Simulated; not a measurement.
**Hg: further runs on the relaxed cell**

Method: DFT PBE+D3(BJ), scalar-relativistic, plane waves, PAW.

**1. Starting point**

Symmetry: C2/m, No. 12, monoclinic system. The conventional cell has a = 5.138 Å, b = 3.837 Å, c = 3.566 Å, α = 90.00°, β = 133.65°, γ = 90.00°. Hg (site symmetry 2/m) has 10 Hg at 3.21 to 3.57 Å as nearest neighbours.

The atoms stand a little off the sites of a more symmetric structure (I4/mmm at a tolerance of 0.3 Å), so results at this geometry aren't those of that ideal crystal.

As a file:

```
Hg
1.0
     2.58060   -1.91853   -0.09630
     2.58060    1.91853   -0.09630
    -1.97303    0.00000    7.77884
Hg
3
Direct
  0.66706 0.66706 0.33336
  0.33294 0.33294 0.66664
  0.00000 0.00000 0.00000
```

It goes back to a database entry, which need not be the stable form.

It is the result of an earlier relaxation at this level (volume 25.43 Å³/atom; gap on the mesh: none (metal)).

**2. Level of theory: HSE06**

Contents of input.yaml:

```yaml
crystal:
  lattice:
    - [2.5805950249, -1.9185346739, -0.0962960332]
    - [2.5805950249, 1.9185346739, -0.0962960332]
    - [-1.973027778, 0.0, 7.7788361467]
  atoms:
    - { symbol: Hg, position: [0.6670621287, 0.6670621287, 0.3333562114] }
    - { symbol: Hg, position: [0.3329378713, 0.3329378713, 0.6666437886] }
    - { symbol: Hg, position: [0.0, 0.0, 0.0] }
basis:
  ecutwfc: 420
kpoints:
  mp_grid: { grid: [8, 8, 4] }
  band_path:
    path:
      - [[0.0, 0.0, 0.0], [-0.39989164, 0.39989164, 0.0]]
      - [[-0.60010836, -0.39989164, 0.0], [-0.5, -0.5, 0.0], [0.0, 0.0, 0.0], [-0.5, -0.5, 0.5], [-0.62729541, -0.37270459, 0.5]]
      - [[-0.37270459, 0.37270459, 0.5], [0.0, 0.0, 0.5], [0.0, 0.0, 0.0]]
      - [[-0.5, 0.0, 0.5], [0.0, 0.0, 0.0], [-0.5, 0.0, 0.0]]
    npoints: 4
hamiltonian:
  xc: hse06
scf:
  occupations: { method: gaussian, width: 0.1 }
output:
  forces: true
  stress: true
  eigenvalues: true
  populations: true
  dos: { projected: true, de: 0.02 }
  bader: false
```

The run is started by

```bash
$ dft run input.yaml --threads 2 --pin off --max-ram 5120MiB --backend cpu --events-out ev --progress --plain --runs-dir out
```

Q: Estimate wall time and peak memory on 2 threads of Intel Xeon 6975P-C (Granite Rapids), shared host.

About 7.4 min, with a peak of 3.7 GiB.
